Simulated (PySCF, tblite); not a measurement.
**C₆H₁₃BBrP: geometry, infrared bands and NMR shifts**

Aim: predict the infrared bands and NMR shifts of C₆H₁₃BBrP (`C=C(CC1CC1)[B@@H-]([PH3+])Br`).

Programs: tblite 0.8.0 and PySCF 2.14.0, with density-fitted response routines of our own. Each step states its level of theory. These are calculated values for one molecule in the gas phase, unless marked as measured. Atoms count from 0, in the outputs and in this text.

## 1. The molecule as given

22 atoms, charge 0, multiplicity 1; geometry from: force field or distance geometry start.

Bonds of the start (Å): C0–C1 1.34, C1–C2 1.52, C2–C3 1.54, C3–C4 1.50, C4–C5 1.52, C1–B6 1.59, B6–P7 1.89, B6–Br8 2.02, C5–C3 1.51, C0–H9 1.10, C0–H10 1.08, C2–H11 1.10, C2–H12 1.11, C3–H13 1.11, C4–H14 1.12, C4–H15 1.11, C5–H16 1.11, C5–H17 1.11, B6–H18 1.19, P7–H19 1.41, P7–H20 1.41, P7–H21 1.41.

## 2. Geometry optimisation with GFN2-xTB

The job: settings as JSON, then the geometry in Å.

```
{"job": {"kind": "relax", "xc": "GFN2-xTB", "basis": "xTB"}, "charge": 0, "multiplicity": 1}
C     -0.969200    -1.754900     0.971000
C     -0.348600    -0.563400     0.987500
C      1.130500    -0.496300     0.641400
C      1.302700    -0.662900    -0.884100
C      1.167800     0.599000    -1.692900
C      2.536400    -0.012700    -1.467600
B     -1.128900     0.762700     1.397500
P     -2.490800     1.130300     0.141800
Br    -1.928600     0.578100     3.240600
H     -2.035500    -1.835100     1.227900
H     -0.451100    -2.661000     0.695200
H      1.670400    -1.304100     1.165100
H      1.555000     0.469200     0.998500
H      0.982200    -1.607900    -1.379600
H      0.981400     1.544800    -1.127400
H      0.768700     0.442500    -2.712500
H      2.960400    -0.525900    -2.351000
H      3.176200     0.559600    -0.760000
H     -0.388400     1.695100     1.423000
H     -2.964900     2.438900     0.335000
H     -3.559800     0.221000     0.312200
H     -1.975900     1.002400    -1.162400
```

Started as:

```bash
$ OMP_NUM_THREADS=1 python probes_run.py task.json out
```

The driver reads the jobs from task.json and runs them one after another.

The log of the run:

```text
step      E/eV     max force
  0    -741.82433    1.341
  1    -742.00439    0.947
  2    -742.24755    0.924
  3    -742.30702    0.560
  4    -742.37731    0.691
  5    -742.41019    0.397
  6    -742.42462    0.226
  7    -742.43333    0.210
  8    -742.44023    0.245
  9    -742.44805    0.221
 10    -742.45553    0.221
 11    -742.46283    0.189
 12    -742.46897    0.191
 13    -742.47346    0.192
 14    -742.47711    0.157
 15    -742.48096    0.134
 16    -742.48554    0.140
 17    -742.49053    0.161
 18    -742.49537    0.146
 19    -742.50061    0.153
 20    -742.50680    0.183
 21    -742.51296    0.191
 22    -742.51794    0.151
 23    -742.52139    0.114
 24    -742.52372    0.129
 25    -742.52534    0.116
 26    -742.52646    0.077
 27    -742.52743    0.079
 28    -742.52859    0.087
 29    -742.52996    0.135
 30    -742.53134    0.133
 31    -742.53265    0.089
 32    -742.53410    0.103
 33    -742.53598    0.117
 34    -742.53812    0.117
 35    -742.53992    0.114
 36    -742.54130    0.098
 37    -742.54271    0.098
 38    -742.54434    0.118
 39    -742.54593    0.117
 40    -742.54715    0.096
 41    -742.54805    0.087
 42    -742.54896    0.101
 43    -742.54998    0.095
 44    -742.55081    0.058
 45    -742.55136    0.065
 46    -742.55181    0.064
 47    -742.55232    0.070
 48    -742.55300    0.058
 49    -742.55348    0.054
 50    -742.55383    0.049
 51    -742.55419    0.049
 52    -742.55462    0.053
 53    -742.55505    0.047
 54    -742.55538    0.039
 55    -742.55568    0.040
 56    -742.55605    0.043
 57    -742.55650    0.053
 58    -742.55697    0.056
 59    -742.55737    0.042
 60    -742.55773    0.043
 61    -742.55817    0.053
 62    -742.55877    0.074
 63    -742.55958    0.087
 64    -742.56068    0.085
 65    -742.56215    0.109
 66    -742.56399    0.099
 67    -742.56586    0.090
 68    -742.56741    0.091
 69    -742.56884    0.088
 70    -742.57055    0.113
 71    -742.57259    0.100
 72    -742.57460    0.110
 73    -742.57637    0.094
 74    -742.57818    0.102
 75    -742.57999    0.130
 76    -742.58160    0.117
 77    -742.58299    0.074
 78    -742.58403    0.059
 79    -742.58465    0.073
 80    -742.58581    0.084
 81    -742.58658    0.059
 82    -742.58704    0.038
 83    -742.58730    0.038
 84    -742.58757    0.032
 85    -742.58787    0.035
 86    -742.58812    0.030
 87    -742.58831    0.030
 88    -742.58848    0.031
 89    -742.58866    0.030
 90    -742.58889    0.032
 91    -742.58914    0.034
 92    -742.58936    0.032
 93    -742.58954    0.030
 94    -742.58971    0.033
 95    -742.58994    0.035
 96    -742.59021    0.036
 97    -742.59047    0.029
 98    -742.59067    0.029
 99    -742.59084    0.029
100    -742.59109    0.036
101    -742.59144    0.043
102    -742.59183    0.035
103    -742.59214    0.032
104    -742.59238    0.032
105    -742.59265    0.034
106    -742.59303    0.049
107    -742.59340    0.043
108    -742.59364    0.024
109    -742.59380    0.033
110    -742.59396    0.039
111    -742.59414    0.033
112    -742.59430    0.029
113    -742.59443    0.024
114    -742.59457    0.028
115    -742.59479    0.034
116    -742.59511    0.039
117    -742.59550    0.049
118    -742.59585    0.055
119    -742.59617    0.042
120    -742.59651    0.057
121    -742.59703    0.068
122    -742.59762    0.063
123    -742.59822    0.053
124    -742.59848    0.065
125    -742.59906    0.048
126    -742.59947    0.049
127    -742.60068    0.071
128    -742.60144    0.086
129    -742.60284    0.108
130    -742.60466    0.084
131    -742.60535    0.122
132    -742.60602    0.060
133    -742.60665    0.045
134    -742.60717    0.053
135    -742.60769    0.059
136    -742.60805    0.043
137    -742.60859    0.057
138    -742.60911    0.050
139    -742.60949    0.052
140    -742.60976    0.033
141    -742.61000    0.038
142    -742.61037    0.049
143    -742.61067    0.066
144    -742.61123    0.074
145    -742.61176    0.058
146    -742.61227    0.035
147    -742.61264    0.039
148    -742.61292    0.045
149    -742.61316    0.041
150    -742.61339    0.040
151    -742.61367    0.058
152    -742.61395    0.041
153    -742.61425    0.025
154    -742.61435    0.024
155    -742.61449    0.023
156    -742.61460    0.024
157    -742.61475    0.027
158    -742.61491    0.026
159    -742.61506    0.026
160    -742.61520    0.030
161    -742.61539    0.033
162    -742.61565    0.037
163    -742.61594    0.038
164    -742.61619    0.040
165    -742.61639    0.031
166    -742.61659    0.033
167    -742.61680    0.030
168    -742.61700    0.051
169    -742.61721    0.058
170    -742.61745    0.052
171    -742.61781    0.052
172    -742.61815    0.038
173    -742.61849    0.034
174    -742.61881    0.039
175    -742.61921    0.037
176    -742.61960    0.039
177    -742.61990    0.045
178    -742.62010    0.040
179    -742.62026    0.030
180    -742.62043    0.020
181    -742.62058    0.020
182    -742.62068    0.022
183    -742.62075    0.023
184    -742.62081    0.016
185    -742.62086    0.013
186    -742.62090    0.014
187    -742.62093    0.012
188    -742.62096    0.013
189    -742.62099    0.010
190    -742.62101    0.012
191    -742.62104    0.015
192    -742.62108    0.016
193    -742.62111    0.013
194    -742.62115    0.018
195    -742.62120    0.018
196    -742.62127    0.017
197    -742.62134    0.023
198    -742.62143    0.022
199    -742.62151    0.017
200    -742.62157    0.016
201    -742.62161    0.012
202    -742.62165    0.012
203    -742.62168    0.012
204    -742.62171    0.014
205    -742.62174    0.014
206    -742.62176    0.012
207    -742.62179    0.013
208    -742.62181    0.010
```

The steps of the relaxation: (not every step is listed)

| step | energy from step 0 (eV) | largest force (eV/Å) |
| --- | --- | --- |
| 0 | 0.0000 | 1.3407 |
| 1 | -0.1801 | 0.9474 |
| 2 | -0.4232 | 0.9236 |
| 3 | -0.4827 | 0.5596 |
| 4 | -0.5530 | 0.6914 |
| 5 | -0.5859 | 0.3966 |
| 6 | -0.6003 | 0.2260 |
| 7 | -0.6090 | 0.2104 |
| 8 | -0.6159 | 0.2449 |
| 27 | -0.7031 | 0.0787 |
| 46 | -0.7275 | 0.0638 |
| 65 | -0.7378 | 0.1087 |
| 84 | -0.7632 | 0.0322 |
| 103 | -0.7678 | 0.0319 |
| 122 | -0.7733 | 0.0628 |
| 141 | -0.7857 | 0.0381 |
| 160 | -0.7909 | 0.0298 |
| 179 | -0.7959 | 0.0297 |
| 198 | -0.7971 | 0.0215 |
| 203 | -0.7973 | 0.0121 |
| 204 | -0.7974 | 0.0139 |
| 205 | -0.7974 | 0.0136 |
| 206 | -0.7974 | 0.0116 |
| 207 | -0.7975 | 0.0132 |
| 208 | -0.7975 | 0.0103 |

Close pairs (by a distance rule), those that changed most:

| bond | before (Å) | after (Å) | change (Å) |
| --- | --- | --- | --- |
| B6–P7 | 1.889 | 1.944 | +0.056 |
| C4–H14 | 1.118 | 1.080 | -0.038 |
| P7–H20 | 1.414 | 1.379 | -0.035 |
| C5–H17 | 1.112 | 1.079 | -0.033 |
| C2–C3 | 1.544 | 1.514 | -0.030 |
| C5–H16 | 1.106 | 1.079 | -0.027 |
| C3–H13 | 1.114 | 1.088 | -0.026 |
| C4–H15 | 1.106 | 1.081 | -0.025 |

The final coordinates are the input of the step that follows.

## 3. Harmonic vibrations with GFN2-xTB

The job: settings as JSON, then the geometry in Å.

```
{"job": {"kind": "ir", "xc": "GFN2-xTB", "basis": "xTB"}, "charge": 0, "multiplicity": 1}
C     -0.758779    -1.847117     1.748930
C     -0.256722    -0.725686     1.246493
C      1.082706    -0.753869     0.547354
C      0.964569    -0.308600    -0.894737
C      1.249666     1.113142    -1.280851
C      2.200195     0.023350    -1.675589
B     -0.988641     0.696377     1.297095
P     -2.063855     0.890616    -0.311364
Br    -2.620482     0.766930     2.470880
H     -1.705378    -1.877959     2.264925
H     -0.230963    -2.787646     1.695106
H      1.495464    -1.766694     0.579859
H      1.777163    -0.090022     1.069350
H      0.172591    -0.822255    -1.436548
H      1.562396     1.797247    -0.506474
H      0.657421     1.580125    -2.055743
H      2.249924    -0.265335    -2.714463
H      3.149818    -0.031347    -1.165407
H     -0.307542     1.649209     1.474653
H     -2.951890     1.948972    -0.284562
H     -2.977034    -0.137419    -0.412201
H     -1.711038     0.967369    -1.657556
```

The log of the run:

```text
mode    cm-1     km/mol
  1      45.4      4.07
  2      56.9      1.15
  3      97.3      1.10
  4     112.9      7.18
  5     151.2      2.44
  6     156.2      9.29
  7     178.0      2.69
  8     238.2      0.77
  9     261.7      1.67
 10     323.8      0.23
 11     381.3      0.42
 12     424.5     13.09
 13     445.0      3.03
 14     475.9      5.78
 15     530.3      1.97
 16     580.7     13.00
 17     643.8     13.10
 18     713.0      4.23
 19     792.5      2.35
 20     804.6      2.60
 21     849.6      0.57
 22     881.1      4.00
 23     908.2     17.72
 24     911.0     21.87
 25     925.0    117.37
 26     973.8      8.45
 27     989.7      1.07
 28    1013.4     50.30
 29    1042.2     27.89
 30    1055.0     71.07
 31    1071.6     16.95
 32    1074.3      1.76
 33    1089.2     38.46
 34    1096.9     37.12
 35    1108.0      0.88
 36    1125.0      2.80
 37    1157.5      0.40
 38    1194.7      1.45
 39    1230.2      0.58
 40    1250.3      3.10
 41    1297.9      0.46
 42    1390.0      3.58
 43    1435.1      6.41
 44    1439.9      0.49
 45    1477.9      2.16
 46    1490.9      1.10
 47    1685.8      2.09
 48    2277.9    326.11
 49    2386.4    145.33
 50    2420.3     87.77
 51    2513.9     68.45
 52    2945.8     43.23
 53    2961.5     17.60
 54    2979.7     67.99
 55    3064.1     31.00
 56    3072.9     47.21
 57    3089.2      8.66
 58    3091.7     28.78
 59    3102.1     54.32
 60    3106.5     52.30
```

Hardware: 1 thread of Arm Neoverse N1, shared host.

The strongest bands and the atoms that carry them (share of the mass-weighted mode):

| cm⁻¹ | km/mol | atoms |
| --- | --- | --- |
| 925 | 117.4 | H18 39 %, H10 17 %, H9 15 % |
| 1055 | 71.1 | H20 33 %, H19 31 %, H21 18 % |
| 2278 | 326.1 | H21 97 % |
| 2386 | 145.3 | H19 92 % |
| 2420 | 87.8 | H20 92 % |
| 2514 | 68.5 | H18 93 % |
| 2980 | 68.0 | H13 88 % |
| 3102 | 54.3 | H9 83 % |

## 4. NMR shieldings: PBE0/pcSseg-1

Same as in step 3 but for these lines:

```diff
@@ -1,2 +1,2 @@
-{"job": {"kind": "ir", "xc": "GFN2-xTB", "basis": "xTB"}, "charge": 0, "multiplicity": 1}
+{"job": {"kind": "nmr", "xc": "PBE0", "basis": "pcSseg-1"}, "charge": 0, "multiplicity": 1}
 C     -0.758779    -1.847117     1.748930
```

With the program's defaults for keys left out, this is: GIAO PBE0/pcSseg-1 NMR shielding, non-relativistic, gas phase.

The log of the run:

```text
coarse grid: 82144 points
cycle   1  E = -3175.6458822318  dE = -4.402e-02  |g| = 8.008e-01  |ddm| = 4.305e+00
cycle   2  E = -3175.6446740882  dE =  1.208e-03  |g| = 5.664e-01  |ddm| = 1.335e+00
cycle   3  E = -3175.7093859305  dE = -6.471e-02  |g| = 1.671e-01  |ddm| = 8.988e-01
cycle   4  E = -3175.7162665296  dE = -6.881e-03  |g| = 5.856e-02  |ddm| = 2.475e-01
cycle   5  E = -3175.7170853714  dE = -8.188e-04  |g| = 1.907e-02  |ddm| = 7.534e-02
cycle   6  E = -3175.7171705364  dE = -8.516e-05  |g| = 2.334e-03  |ddm| = 1.876e-02
cycle   7  E = -3175.7171718093  dE = -1.273e-06  |g| = 1.192e-03  |ddm| = 4.590e-03
final grid: 173296 points
cycle   8  E = -3175.7171900838  dE =  7.060e-08  |g| = 1.492e-03  |ddm| = 4.527e-03
cycle   9  E = -3175.7171896751  dE =  4.087e-07  |g| = 1.965e-03  |ddm| = 3.697e-03
cycle  10  E = -3175.7171906084  dE = -9.333e-07  |g| = 2.369e-04  |ddm| = 2.054e-03
cycle  11  E = -3175.7171906226  dE = -1.417e-08  |g| = 2.356e-05  |ddm| = 2.487e-04
cycle  12  E = -3175.7171906228  dE = -1.419e-10  |g| = 5.783e-06  |ddm| = 3.740e-05
converged SCF energy = -3175.7171906228

GIAO shielding tensors (ppm)
atom      isotropic    diamagn.    paramagn.     s11        s22        s33       span
  0 C       58.498     250.854    -192.356    -48.375     74.455    149.415    197.790
  1 C       25.770     257.907    -232.137    -92.443      5.182    164.573    257.016
  2 C      136.042     244.266    -108.225    121.976    131.956    154.193     32.217
  3 C      168.679     248.778     -80.099    140.553    154.089    211.394     70.840
  4 C      174.864     251.423     -76.559    141.372    175.325    207.897     66.525
  5 C      179.018     256.179     -77.161    151.904    176.187    208.962     57.058
  6 B      122.070     184.077     -62.007    100.969    124.293    140.949     39.980
  7 P      476.684     966.606    -489.922    420.864    450.207    558.981    138.117
  8 Br    2612.705    3125.155    -512.450   2350.798   2603.256   2884.061    533.263
  9 H       25.720      31.210      -5.490     21.674     23.913     31.573      9.899
 10 H       25.953      31.086      -5.132     23.133     24.682     30.045      6.912
 11 H       28.780      31.915      -3.135     23.357     28.915     34.067     10.710
 12 H       30.133      31.090      -0.957     26.669     29.557     34.172      7.503
 13 H       31.659      33.671      -2.012     26.449     30.184     38.344     11.895
 14 H       31.228      31.369      -0.141     27.066     28.301     38.316     11.250
 15 H       31.461      31.767      -0.306     26.030     28.215     40.139     14.108
 16 H       31.080      31.061       0.019     25.055     26.894     41.291     16.236
 17 H       31.415      31.394       0.022     25.393     28.520     40.333     14.940
 18 H       28.106      28.172      -0.066     22.986     28.132     33.200     10.214
 19 H       27.330      29.302      -1.972     21.496     25.800     34.694     13.197
 20 H       28.005      30.417      -2.411     24.000     27.114     32.901      8.901
 21 H       26.975      31.141      -4.166     20.417     25.783     34.725     14.308
```

Wall time 2.2 min (1 thread of Arm Neoverse N1, shared host); peak memory 1.1 GiB.

The references, computed at this level on geometries of the same kind, shield at (ppm): ¹H TMS 31.72, ¹³C TMS 186.9, ³¹P H3PO4 318.4, ¹¹B BF3·OEt2 100.1, ⁷⁹Br HBr 2622. Their shielding less the atom's gives the shift. The references are single molecules in the gas phase, so shifts against H2O, NH3, PH3, H3PO4 or CFCl3 are not on the usual liquid scales and can be off by tens of ppm. Atoms listed in one row are averaged.

| atoms | environment | σ (ppm) | δ (ppm) | δ scaled to CDCl3 |
| --- | --- | --- | --- | --- |
| C1 | fully substituted alkene carbon | 25.8 | 161.2 | 155.4 |
| C0 | terminal =CH2 carbon | 58.5 | 128.4 | 123.4 |
| C2 | allylic sp3 CH2 | 136.0 | 50.9 | 47.7 |
| C3 | three-membered-ring carbon | 168.7 | 18.2 | 15.9 |
| C4 | three-membered-ring carbon | 174.9 | 12.1 | 9.9 |
| C5 | three-membered-ring carbon | 179.0 | 7.9 | 5.8 |
| H9 | hydrogen on a terminal =CH2 carbon | 25.72 | 6.00 | 5.76 |
| H10 | hydrogen on a terminal =CH2 carbon | 25.95 | 5.76 | 5.54 |
| H19, H20, H21 | hydrogen on a phosphorus bonded to B | 27.44 | 4.28 | – |
| H18 | hydrogen on a boron bonded to C, Br, P | 28.11 | 3.61 | – |
| H11 | hydrogen on an allylic sp3 CH2 | 28.78 | 2.94 | 2.87 |
| H12 | hydrogen on an allylic sp3 CH2 | 30.13 | 1.58 | 1.60 |
| H16 | hydrogen on a three-membered-ring carbon | 31.08 | 0.64 | 0.71 |
| H14 | hydrogen on a three-membered-ring carbon | 31.23 | 0.49 | 0.57 |
| H17 | hydrogen on a three-membered-ring carbon | 31.42 | 0.30 | 0.39 |
| H15 | hydrogen on a three-membered-ring carbon | 31.46 | 0.26 | 0.35 |
| H13 | hydrogen on a three-membered-ring carbon | 31.66 | 0.06 | 0.16 |
| B6 | boron bonded to C, Br, P, H | 122.1 | -22.0 | – |
| P7 | phosphorus bonded to B, 3 H | 476.7 | -158.3 | – |
| Br8 | bromine bonded to B | 2613 | 9 | – |

The scaled column applies a straight-line fit of computed shieldings to shifts measured in CDCl3, with any fitted terms for Cl, Br or S neighbours (root-mean-square error 0.16 ppm for H, 1.9 ppm for C).

Charges from the same density, by scheme (e):

| atoms | Mulliken | IAO | Hirshfeld | ESP fit |
| --- | --- | --- | --- | --- |
| C0 | -0.08 | -0.32 | -0.12 | -0.51 |
| C1 | -0.48 | -0.09 | -0.07 | 0.30 |
| C2 | -0.01 | -0.25 | -0.07 | -0.65 |
| C3 | -0.37 | -0.13 | -0.04 | 0.38 |
| C4 | -0.21 | -0.30 | -0.09 | -0.06 |
| C5 | -0.17 | -0.29 | -0.09 | -0.63 |
| B6 | 0.08 | -0.31 | -0.03 | -0.19 |
| P7 | 0.12 | 0.57 | 0.28 | 0.16 |
| Br8 | -0.35 | -0.18 | -0.11 | -0.21 |

Mayer bond orders: C0–C1 1.97, C1–C2 1.03, C2–C3 0.99, C3–C4 0.94, C4–C5 0.99, C1–B6 0.89, B6–P7 0.73, B6–Br8 0.85, C5–C3 0.96.

Ring of atoms C3, C4, C5: NICS(0) -43.9, NICS(1) -8.6, NICS(1)zz -21.6 ppm (means of both faces).

In rings of three or four atoms NICS is ruled by the nearby σ bonds, so it says little on aromaticity.

## 5. Outcome

| quantity | value |
| --- | --- |
| strongest single infrared mode (GFN2-xTB) | 2278 cm⁻¹, 326 km/mol |
| zero-point energy (GFN2-xTB) | 108.1 kcal/mol |
| ¹³C shifts against TMS (PBE0/pcSseg-1) | 161.2, 128.4, 50.9, 18.2, 12.1, 7.9 ppm |
| ¹H shifts against TMS (PBE0/pcSseg-1, means over atoms taken as alike) | 6.00, 5.76, 4.28, 3.61, 2.94, 1.58, 0.64, 0.49, 0.30, 0.26, 0.06 ppm |
| ¹¹B shifts against BF3·OEt2 (PBE0/pcSseg-1) | -22.0 ppm |
| ³¹P shifts against H3PO4 (PBE0/pcSseg-1) | -158.3 ppm |
| ⁷⁹Br shifts against HBr (PBE0/pcSseg-1) | 9 ppm |

Over 208 steps the energy fell by 0.797 eV; of the close pairs, B6–P7 changed most, 1.889 to 1.944 Å. No mode is imaginary among the 60: a minimum at this level. The strongest single mode, at 2278 cm⁻¹, moves mainly H21. GFN2-xTB is a fitted tight-binding method: band positions and strengths are rough. Its intensities can rank the bands wrongly. C1 (fully substituted alkene carbon) lies farthest downfield among carbon, at 161.2 ppm; the olefinic region. At PBE0/pcSseg-1: Shielding is most anisotropic at Br8 (span 533 ppm, paramagnetic term -512 ppm). Spin-orbit coupling is left out, which matters for shieldings and couplings at and beside the heavy atoms.
